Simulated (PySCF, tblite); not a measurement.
# C5H12BrPSi: geometry, infrared bands and NMR shifts

Wanted: the infrared bands and NMR shifts of C5H12BrPSi (`P[Si@@H]1CCC[C@H](Br)C1`), by calculation.

Programs: tblite 0.8.0 and PySCF 2.14.0, with density-fitted response routines of our own. Each step states its level of theory. These are calculated values for one molecule in the gas phase, unless marked as measured. Atoms are numbered from 0 throughout.

### 1 The molecule as given

20 atoms, charge 0, multiplicity 1; geometry from: force field or distance geometry start.

Bonds of the start (Å): P0–Si1 2.18, Si1–C2 1.87, C2–C3 1.53, C3–C4 1.49, C4–C5 1.49, C5–Br6 1.95, C5–C7 1.51, C7–Si1 1.87, P0–H8 1.46, P0–H9 1.46, Si1–H10 1.49, C2–H11 1.12, C2–H12 1.09, C3–H13 1.12, C3–H14 1.12, C4–H15 1.12, C4–H16 1.12, C5–H17 1.11, C7–H18 1.10, C7–H19 1.12.

### 2 Geometry optimisation with GFN2-xTB

Job settings and geometry (Å):

```
{"job": {"kind": "relax", "xc": "GFN2-xTB", "basis": "xTB"}, "charge": 0, "multiplicity": 1}
P      3.107100    -0.211100    -1.202600
Si     1.209100    -0.185900    -0.124400
C     -0.009200    -1.484500    -0.698300
C     -1.204800    -1.272800     0.227500
C     -1.849500     0.063300     0.100700
C     -1.006300     1.228400     0.497200
Br    -2.064000     2.831800     0.190400
C      0.259000     1.416800    -0.298300
H      3.809000     1.060000    -1.036100
H      3.966700    -1.208800    -0.579900
H      1.359700    -0.411200     1.339700
H     -0.366000    -1.213000    -1.720100
H      0.381300    -2.498100    -0.659100
H     -1.923300    -2.122300     0.111200
H     -0.791500    -1.345700     1.270900
H     -2.307100     0.216900    -0.904700
H     -2.717900     0.066600     0.802000
H     -0.724000     1.225900     1.572500
H      0.838900     2.268000     0.076500
H      0.027700     1.586400    -1.377900
```

The run is started by

```bash
$ OMP_NUM_THREADS=1 python probes_run.py task.json out
```

One launch serves the whole session: the jobs run in the order shown.

**Question.** This job is followed by: GFN2-xTB harmonic vibrations, gas phase; GIAO PBE0/pcSseg-1 NMR shielding, non-relativistic, gas phase. Predict these results of the whole session: strongest single infrared mode (GFN2-xTB); zero-point energy (GFN2-xTB); 13C shifts against TMS (PBE0/pcSseg-1); 1H shifts against TMS (PBE0/pcSseg-1, means over atoms taken as alike); 31P shifts against H3PO4 (PBE0/pcSseg-1); 29Si shifts against TMS (PBE0/pcSseg-1); 79Br shifts against HBr (PBE0/pcSseg-1); surface potential, least and greatest.

As calculated:

| quantity | value |
| --- | --- |
| strongest single infrared mode (GFN2-xTB) | 2138 cm⁻¹, 252 km/mol |
| zero-point energy (GFN2-xTB) | 97.5 kcal/mol |
| 13C shifts against TMS (PBE0/pcSseg-1) | 68.5, 45.6, 31.3, 29.9, 14.8 ppm |
| 1H shifts against TMS (PBE0/pcSseg-1, means over atoms taken as alike) | 4.81, 4.21, 2.43, 2.20, 1.86, 1.70, 1.46, 1.46, 1.03, 0.97, 0.65 ppm |
| 31P shifts against H3PO4 (PBE0/pcSseg-1) | -304.1 ppm |
| 29Si shifts against TMS (PBE0/pcSseg-1) | -22.1 ppm |
| 79Br shifts against HBr (PBE0/pcSseg-1) | 710 ppm |
| surface potential, least and greatest | -0.80 V and 0.98 V |

What this shows: Over 73 steps the energy fell by 0.886 eV; of the close pairs, P0–H8 changed most, 1.462 to 1.382 Å. All 54 modes are real, so the xTB geometry is a minimum. The strongest single mode, at 2138 cm⁻¹, moves mainly H10. Unscaled tight-binding wavenumbers are off by several per cent, some by more. Its intensities can rank the bands wrongly. C5 stands next to heavy halogen, whose spin-orbit shielding this run leaves out, so the computed shift lies too far downfield, most of all for carbon beside Br or I. At PBE0/pcSseg-1: Shielding is most anisotropic at Br6 (span 1858 ppm, paramagnetic term -1210 ppm). At PBE0/pcSseg-1, counted by nearest atom on the grid, the HOMO lies on Br6 44 %; P0 28 %, the LUMO on Br6 32 %; C5 22 %. Spin-orbit coupling is left out, which matters for shieldings and couplings at and beside the heavy atoms.

Wall time with 20 atoms in the input: PBE0/pcSseg-1 NMR shielding in PySCF, 78 s, on one thread of Arm Neoverse V1. The hosts were shared with other jobs.
